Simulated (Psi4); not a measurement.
# HF/STO-3G run of IBr (iodine monobromide)

Aim: the vertical singlet–triplet gap of IBr (iodine monobromide) at HF/STO-3G, from 2 runs. 

Program for the calculation: Psi4 1.11.

12 further runs of the same task are left out: 10 that didn't finish, 2 set aside as unsound or not needed.

### 1 The molecule

The species is IBr (2 atoms), meant as a singlet with charge 0. SMILES: `BrI`. The shape is that of a PBE0-D4/def2-TZVP optimisation.

Bond lengths: Br1–I2 2.464 Å.

### 2 A single-point energy at HF/STO-3G

job.json

```json
{
  "schema_name": "qcschema_input",
  "schema_version": 1,
  "molecule": {
    "schema_name": "qcschema_molecule",
    "schema_version": 2,
    "symbols": ["Br", "I"],
    "geometry": [0.0, 0.0, -0.00546131, 0.0, 0.0, 4.65035143],
    "molecular_charge": 0,
    "molecular_multiplicity": 1,
    "fix_symmetry": "c1",
    "fix_com": true,
    "fix_orientation": true
  },
  "driver": "energy",
  "model": {
    "method": "scf",
    "basis": "STO-3G"
  },
  "keywords": {
    "puream": true,
    "e_convergence": 1e-09,
    "d_convergence": 1e-08,
    "scf_type": "pk",
    "scf_properties": ["MULLIKEN_CHARGES", "MAYER_INDICES", "DIPOLE"]
  }
}
```

Command:

```bash
psi4 --qcschema job.json -n 1 --memory 2200MB
```

stdout:

```text
Psi4 1.11 release

   => Loading Basis Set <=

    Name: STO-3G
    Role: ORBITAL
    Keyword: BASIS

         ---------------------------------------------------------
                                   SCF
                              RHF Reference
                        1 Threads,   2098 MiB Core
         ---------------------------------------------------------

  ==> Geometry <==

    Molecular point group: c1
    Full point group: C_inf_v

    Geometry (in Bohr), charge = 0, multiplicity = 1:

       Center              X                  Y                   Z               Mass
    ------------   -----------------  -----------------  -----------------  -----------------
         BR           0.000000000000     0.000000000000    -0.005461310000    78.918337600000
         I            0.000000000000     0.000000000000     4.650351430000   126.904471900000

  Running in c1 symmetry.

  Rotational constants: A = ************  B =      0.02194  C =      0.02194 [cm^-1]
  Rotational constants: A = ************  B =    657.60648  C =    657.60648 [MHz]
  Nuclear repulsion =  398.426677272247844

  Charge       = 0
  Multiplicity = 1
  Electrons    = 88
  Nalpha       = 44
  Nbeta        = 44

  ==> Algorithm <==

  SCF Algorithm Type is PK.
  DIIS enabled.
  MOM disabled.
  Fractional occupation disabled.
  Guess Type is SAD.
  Energy threshold   = 1.00e-09
  Density threshold  = 1.00e-08
  Integral threshold = 1.00e-12

  ==> Primary Basis <==

  Basis Set: STO-3G
    Blend: STO-3G
    Number of shells: 19
    Number of basis functions: 45
    Number of Cartesian functions: 48
    Spherical Harmonics?: true
    Max angular momentum: 2

  ==> Integral Setup <==

  Using in-core PK algorithm.
   Calculation information:
      Number of atoms:                   2
      Number of AO shells:              19
      Number of primitives:             57
      Number of atomic orbitals:        48
      Number of basis functions:        45

      Integral cutoff                 1.00e-12
      Number of threads:                 1

  Performing in-core PK
  Using 1072260 doubles for integral storage.
  We computed 10964 shell quartets total.
  Whereas there are 18145 unique shell quartets.

  ==> DiskJK: Disk-Based J/K Matrices <==

    J tasked:                  Yes
    K tasked:                  Yes
    wK tasked:                  No
    Memory [MiB]:             1573
    Schwarz Cutoff:          1E-12

  Minimum eigenvalue in the overlap matrix is 3.2643332045E-01.
  Reciprocal condition number of the overlap matrix is 1.8687670800E-01.
    Using symmetric orthogonalization.

  ==> Pre-Iterations <==

  SCF Guess: Superposition of Atomic Densities via on-the-fly atomic UHF (no occupation information).

   -------------------------
    Irrep   Nso     Nmo
   -------------------------
     A         45      45
   -------------------------
    Total      45      45
   -------------------------

  ==> Iterations <==

                        Total Energy        Delta E     RMS |[F,P]|

   @RHF iter SAD: -9392.97709009247410   -9.39298e+03   0.00000e+00
   @RHF iter   1: -9395.35669376550322   -2.37960e+00   2.72803e-03 DIIS/ADIIS
   @RHF iter   2: -9395.36604538599204   -9.35162e-03   3.12707e-04 DIIS/ADIIS
   @RHF iter   3: -9395.36629969859678   -2.54313e-04   3.44032e-05 DIIS
   @RHF iter   4: -9395.36630323506324   -3.53647e-06   8.77582e-07 DIIS
   @RHF iter   5: -9395.36630323694953   -1.88629e-09   1.24234e-07 DIIS
   @RHF iter   6: -9395.36630323698773   -3.81988e-11   5.52533e-09 DIIS
  Energy and wave function converged.

  ==> Post-Iterations <==

    Orbital Energies [Eh]
    ---------------------

    Doubly Occupied:

       1A   -1164.470846     2A   -484.501396     3A   -177.210665
       4A   -168.493242     5A   -168.492206     6A   -168.492206
       7A    -63.228300     8A    -57.778649     9A    -57.775854
      10A    -57.775854    11A    -35.656686    12A    -32.595075
      13A    -32.589998    14A    -32.589998    15A    -23.411511
      16A    -23.410075    17A    -23.410075    18A    -23.405674
      19A    -23.405674    20A     -9.175856    21A     -6.928813
      22A     -6.913607    23A     -6.913607    24A     -6.598969
      25A     -5.212571    26A     -5.192446    27A     -5.192446
      28A     -2.285262    29A     -2.280075    30A     -2.280075
      31A     -2.265132    32A     -2.265132    33A     -2.017474
      34A     -2.010924    35A     -2.010924    36A     -1.993580
      37A     -1.993580    38A     -0.908988    39A     -0.659936
      40A     -0.396186    41A     -0.384873    42A     -0.384873
      43A     -0.286277    44A     -0.286277

    Virtual:

      45A      0.147906

    Final Occupation by Irrep:
              A
    DOCC [    44 ]
    NA   [    44 ]
    NB   [    44 ]

  @RHF Final Energy: -9395.36630323698773

   => Energetics <=

    Nuclear Repulsion Energy =            398.4266772722478436
    One-Electron Energy =              -13796.5222274098941853
    Two-Electron Energy =                4002.7292469006606552
    Total Energy =                      -9395.3663032369859138

Computation Completed

Properties will be evaluated at   0.000000,   0.000000,   0.000000 [a0]

Properties computed using the SCF density matrix

 Multipole Moments:

 ------------------------------------------------------------------------------------
     Multipole            Electronic (a.u.)      Nuclear  (a.u.)        Total (a.u.)
 ------------------------------------------------------------------------------------

 L = 1.  Multiply by 2.5417464519 to convert [e a0] to [Debye]
 Dipole X            :          0.0000000            0.0000000            0.0000000
 Dipole Y            :          0.0000000            0.0000000            0.0000000
 Dipole Z            :       -246.1999836          246.2774799            0.0774963
 Magnitude           :                                                    0.0774963

 ------------------------------------------------------------------------------------
  Mulliken Charges: (a.u.)
   Center  Symbol    Alpha    Beta     Spin     Total
       1    BR    17.53050 17.53050  0.00000 -0.06099
       2     I    26.46950 26.46950  0.00000  0.06099

   Total alpha = 44.00000, Total beta = 44.00000, Total charge =  0.00000

  Mayer Bond Indices:

  Irrep: 1 Size: 2 x 2

                 1                   2

    1     0.00000000000000     0.99628018821109
    2     0.99628018821109     0.00000000000000

  Atomic Valences:

 #  #
 Irrep: 1
      1:    0.996280188211093
      2:    0.996280188211093

	total time  =          1 seconds =       0.02 minutes

    Psi4 run time: 0:00:00.83
```

The result, in JSON:

```text
{
 "driver": "energy",
 "model": {
  "method": "scf",
  "basis": "STO-3G"
 },
 "success": true,
 "return_result": -9395.366303236988,
 "properties": {
  "calcinfo_nbasis": 45,
  "calcinfo_nmo": 45,
  "calcinfo_nalpha": 44,
  "calcinfo_nbeta": 44,
  "calcinfo_natom": 2,
  "nuclear_repulsion_energy": 398.42667727224784,
  "return_energy": -9395.366303236988,
  "scf_one_electron_energy": -13796.522227409894,
  "scf_two_electron_energy": 4002.7292469006607,
  "scf_dipole_moment": [5.74462383067492e-15, 3.031666836315804e-15, 0.07749634533072935],
  "scf_total_energy": -9395.366303236988,
  "scf_iterations": 6
 }
}
```

Wall time 2.1 s (1 thread of AMD EPYC 7B13 (Zen 3), shared host); peak memory 0.19 GiB.

### 3 The triplet at the same level

run.py

```python
import psi4

psi4.set_memory('2200 MB')
psi4.set_num_threads(1)
psi4.set_output_file('run.log', False)

molecule = psi4.geometry("""
0 3
Br     0.000000     0.000000    -0.002890
I      0.000000     0.000000     2.460860
units angstrom
symmetry c1
no_reorient
no_com
""")

options = {'basis': 'STO-3G', 'reference': 'uhf', 'puream': True, 'e_convergence': 1e-09, 'd_convergence': 1e-08, 'scf_type': 'pk', 'maxiter': 100}
psi4.set_options(options)

e, wfn = psi4.energy('scf', return_wfn=True)
psi4.oeprop(wfn, 'MAYER_INDICES', 'DIPOLE', 'LOWDIN_CHARGES', title='SCF')
print(f'total energy {e:.8f} hartree = {e * 27.211386:.5f} eV')
```

Command:

```bash
python run.py
```

run.log:

```text
h
    h
    h

    -----------------------------------------------------------------------

    Memory:     2.0 GiB
    Threads:    1
                ecpint, einsums, f̶o̶r̶t̶e̶, gauxc, gcp, g̶d̶m̶a̶, geometric, g̶p̶u̶_̶d̶f̶c̶c̶,
                i̶n̶t̶e̶g̶r̶a̶t̶o̶r̶x̶x̶, i̶p̶i̶, libefp, m̶d̶i̶, m̶p̶2̶d̶, m̶r̶c̶c̶, ooo,
                o̶p̶e̶n̶f̶e̶r̶m̶i̶o̶n̶p̶s̶i̶4̶, pcmsolver, p̶s̶i̶4̶f̶o̶c̶k̶c̶i̶, p̶s̶i̶x̶a̶s̶,
                p̶y̶e̶i̶n̶s̶u̶m̶s̶, r̶e̶s̶p̶, s̶i̶m̶i̶n̶t̶, s̶n̶s̶m̶p̶2̶,
                v̶2̶r̶d̶m̶_̶c̶a̶s̶s̶c̶f̶

   => Loading Basis Set <=

    Name: STO-3G
    Role: ORBITAL
    Keyword: BASIS

         ---------------------------------------------------------
                                   SCF
                              UHF Reference
                        1 Threads,   2098 MiB Core
         ---------------------------------------------------------

  ==> Geometry <==

    Molecular point group: c1
    Full point group: C_inf_v

    Geometry (in Angstrom), charge = 0, multiplicity = 3:

       Center              X                  Y                   Z               Mass
    ------------   -----------------  -----------------  -----------------  -----------------
         BR           0.000000000000     0.000000000000    -0.002890000000    78.918337600000
         I            0.000000000000     0.000000000000     2.460860000000   126.904471900000

  Running in c1 symmetry.

  Rotational constants: A = ************  B =      0.02194  C =      0.02194 [cm^-1]
  Rotational constants: A = ************  B =    657.60648  C =    657.60648 [MHz]
  Nuclear repulsion =  398.426677135606326

  Charge       = 0
  Multiplicity = 3
  Electrons    = 88
  Nalpha       = 45
  Nbeta        = 43

  ==> Algorithm <==

  SCF Algorithm Type is PK.
  DIIS enabled.
  MOM disabled.
  Fractional occupation disabled.
  Guess Type is SAD.
  Energy threshold   = 1.00e-09
  Density threshold  = 1.00e-08
  Integral threshold = 1.00e-12

  ==> Primary Basis <==

  Basis Set: STO-3G
    Blend: STO-3G
    Number of shells: 19
    Number of basis functions: 45
    Number of Cartesian functions: 48
    Spherical Harmonics?: true
    Max angular momentum: 2

  ==> Integral Setup <==

  Using in-core PK algorithm.
   Calculation information:
      Number of atoms:                   2
      Number of AO shells:              19
      Number of primitives:             57
      Number of atomic orbitals:        48
      Number of basis functions:        45

      Integral cutoff                 1.00e-12
      Number of threads:                 1

  Performing in-core PK
  Using 1072260 doubles for integral storage.
  We computed 10964 shell quartets total.
  Whereas there are 18145 unique shell quartets.

  ==> DiskJK: Disk-Based J/K Matrices <==

    J tasked:                  Yes
    K tasked:                  Yes
    wK tasked:                  No
    Memory [MiB]:             1573
    Schwarz Cutoff:          1E-12

  Minimum eigenvalue in the overlap matrix is 3.2643332046E-01.
  Reciprocal condition number of the overlap matrix is 1.8687670801E-01.
    Using symmetric orthogonalization.

  ==> Pre-Iterations <==

  SCF Guess: Superposition of Atomic Densities via on-the-fly atomic UHF (no occupation information).

   -------------------------
    Irrep   Nso     Nmo
   -------------------------
     A         45      45
   -------------------------
    Total      45      45
   -------------------------

  ==> Iterations <==

                        Total Energy        Delta E     RMS |[F,P]|

   @UHF iter SAD: -9392.97709009155551   -9.39298e+03   0.00000e+00
   @UHF iter   1: -9395.23564590575734   -2.25856e+00   2.31260e-03 DIIS/ADIIS
   @UHF iter   2: -9395.24630484895715   -1.06589e-02   3.11129e-04 DIIS/ADIIS
   @UHF iter   3: -9395.24668383728203   -3.78988e-04   5.97354e-05 DIIS
   @UHF iter   4: -9395.24670644977959   -2.26125e-05   3.31352e-05 DIIS
   @UHF iter   5: -9395.24672246746741   -1.60177e-05   3.03337e-05 DIIS
   @UHF iter   6: -9395.24679656012631   -7.40927e-05   9.22011e-06 DIIS
   @UHF iter   7: -9395.24680272522710   -6.16510e-06   1.97091e-06 DIIS
   @UHF iter   8: -9395.24680284506394   -1.19837e-07   7.07627e-07 DIIS
   @UHF iter   9: -9395.24680286954936   -2.44854e-08   1.02184e-07 DIIS
   @UHF iter  10: -9395.24680286999501   -4.45652e-10   8.11275e-09 DIIS
  Energy and wave function converged.

  ==> Post-Iterations <==

   @Spin Contamination Metric:   5.684341886E-14
   @S^2 Expected:                2.000000000E+00
   @S^2 Observed:                2.000000000E+00
   @S   Expected:                1.000000000E+00
   @S   Observed:                1.000000000E+00

    Orbital Energies [Eh]
    ---------------------

    Alpha Occupied:

       1A   -1164.472397     2A   -484.428584     3A   -177.212428
       4A   -168.495146     5A   -168.494606     6A   -168.493530
       7A    -63.158127     8A    -57.709264     9A    -57.706832
      10A    -57.704739    11A    -35.659584    12A    -32.597064
      13A    -32.595374    14A    -32.591982    15A    -23.412878
      16A    -23.412683    17A    -23.410695    18A    -23.409317
      19A    -23.408964    20A     -9.114389    21A     -6.868001
      22A     -6.857821    23A     -6.850008    24A     -6.605172
      25A     -5.214032    26A     -5.208775    27A     -5.195966
      28A     -2.218290    29A     -2.216697    30A     -2.211491
      31A     -2.205555    32A     -2.204837    33A     -2.018594
      34A     -2.017291    35A     -2.008700    36A     -2.004666
      37A     -2.003267    38A     -0.908776    39A     -0.708126
      40A     -0.460231    41A     -0.408034    42A     -0.376115
      43A     -0.321071    44A     -0.292010    45A     -0.166048

    Alpha Virtual:

    Beta Occupied:

       1A   -1164.470898     2A   -484.425705     3A   -177.211231
       4A   -168.493025     5A   -168.492802     6A   -168.492763
       7A    -63.155440     8A    -57.703591     9A    -57.703181
      10A    -57.702505    11A    -35.657047    12A    -32.592410
      13A    -32.591983    14A    -32.590966    15A    -23.410824
      16A    -23.410721    17A    -23.409281    18A    -23.408256
      19A    -23.407965    20A     -9.105535    21A     -6.849131
      22A     -6.847185    23A     -6.846563    24A     -6.597381
      25A     -5.200422    26A     -5.199003    27A     -5.192672
      28A     -2.210562    29A     -2.209588    30A     -2.206171
      31A     -2.202218    32A     -2.201740    33A     -2.011550
      34A     -2.010677    35A     -2.003983    36A     -2.001117
      37A     -1.999912    38A     -0.825648    39A     -0.595216
      40A     -0.344184    41A     -0.343125    42A     -0.266018
      43A     -0.255258

    Beta Virtual:

      44A      0.027888    45A      0.222646

    Final Occupation by Irrep:
              A
    DOCC [    43 ]
    SOCC [     2 ]
    NA   [    45 ]
    NB   [    43 ]

  @UHF Final Energy: -9395.24680286999501

   => Energetics <=

    Nuclear Repulsion Energy =            398.4266771356063259
    One-Electron Energy =              -13798.4533515085804538
    Two-Electron Energy =                4004.7798715029798586
    Total Energy =                      -9395.2468028699931892

  UHF NO Occupations:
  HONO-2 :   43  A 2.0000000
  HONO-1 :   44  A 1.0000000
  HONO-0 :   45  A 1.0000000

Computation Completed

Properties will be evaluated at   0.000000,   0.000000,   0.000000 [a0]

Properties computed using the SCF density matrix

 Multipole Moments:

 ------------------------------------------------------------------------------------
     Multipole            Electronic (a.u.)      Nuclear  (a.u.)        Total (a.u.)
 ------------------------------------------------------------------------------------

 L = 1.  Multiply by 2.5417464519 to convert [e a0] to [Debye]
 Dipole X            :          0.0000000            0.0000000            0.0000000
 Dipole Y            :         -0.0000000            0.0000000           -0.0000000
 Dipole Z            :       -245.7724534          246.2774802            0.5050267
 Magnitude           :                                                    0.5050267

 ------------------------------------------------------------------------------------

	total time  =          1 seconds =       0.02 minutes

Properties will be evaluated at   0.000000,   0.000000,   0.000000 [a0]

Properties computed using the SCF density matrix

 Multipole Moments:

 ------------------------------------------------------------------------------------
     Multipole            Electronic (a.u.)      Nuclear  (a.u.)        Total (a.u.)
 ------------------------------------------------------------------------------------

 L = 1.  Multiply by 2.5417464519 to convert [e a0] to [Debye]
 Dipole X            :          0.0000000            0.0000000            0.0000000
 Dipole Y            :         -0.0000000            0.0000000           -0.0000000
 Dipole Z            :       -245.7724534          246.2774802            0.5050267
 Magnitude           :                                                    0.5050267

 ------------------------------------------------------------------------------------
  Lowdin Charges: (a.u.)
   Center  Symbol    Alpha    Beta     Spin     Total
       1    BR    18.00000 17.14369  0.85631 -0.14369
       2     I    27.00000 25.85631  1.14369  0.14369

  Total alpha = 45.00000, Total beta = 43.00000, Total charge =  0.00000

  Mayer Bond Indices:

  Total Bond Index:
  Irrep: 1 Size: 2 x 2

                 1                   2

    1     0.00000000000000     0.90050306013903
    2     0.90050306013903     0.00000000000000

  Alpha Contribution:
  Irrep: 1 Size: 2 x 2

                 1                   2

    1     0.00000000000000     0.00000000000000
    2     0.00000000000000     0.00000000000000

  Beta Contribution:
  Irrep: 1 Size: 2 x 2

                 1                   2

    1     0.00000000000000     0.90050306013903
    2     0.90050306013903     0.00000000000000

  Atomic Valences:

 #  #
 Irrep: 1
      1:    0.900503060139031
      2:    0.900503060139031
```

On the terminal:

```text
total energy -9395.24680287 hartree = -255657.68732 eV
```

Wall time 2 s (1 thread of AMD EPYC 7B13 (Zen 3), shared host); peak memory 0.19 GiB.

### 4 Outcome

Level: HF/STO-3G.

```
                                        quantity           value
                           singlet: total energy  -9395.36630 Eh
                          singlet: dipole moment          0.20 D
                            singlet: HOMO energy        -7.79 eV
                            singlet: LUMO energy         4.02 eV
                          singlet: HOMO–LUMO gap        11.81 eV
                           triplet: total energy  -9395.24680 Eh
                          triplet: dipole moment          1.28 D
     triplet: HOMO energy (highest over α and β)        -4.52 eV
      triplet: LUMO energy (lowest over α and β)         0.76 eV
                                   triplet: ⟨S²⟩           2.000
vertical energy of the triplet above the singlet        3.252 eV
```

What this shows: At this shape the triplet lies 3.25 eV (314 kJ/mol) above the singlet. In a minimal basis such a difference can be off by several eV, whatever the method. Relativity is left out (singlet) although the molecule holds a heavy atom. Relativity is left out (triplet) although the molecule holds a heavy atom.
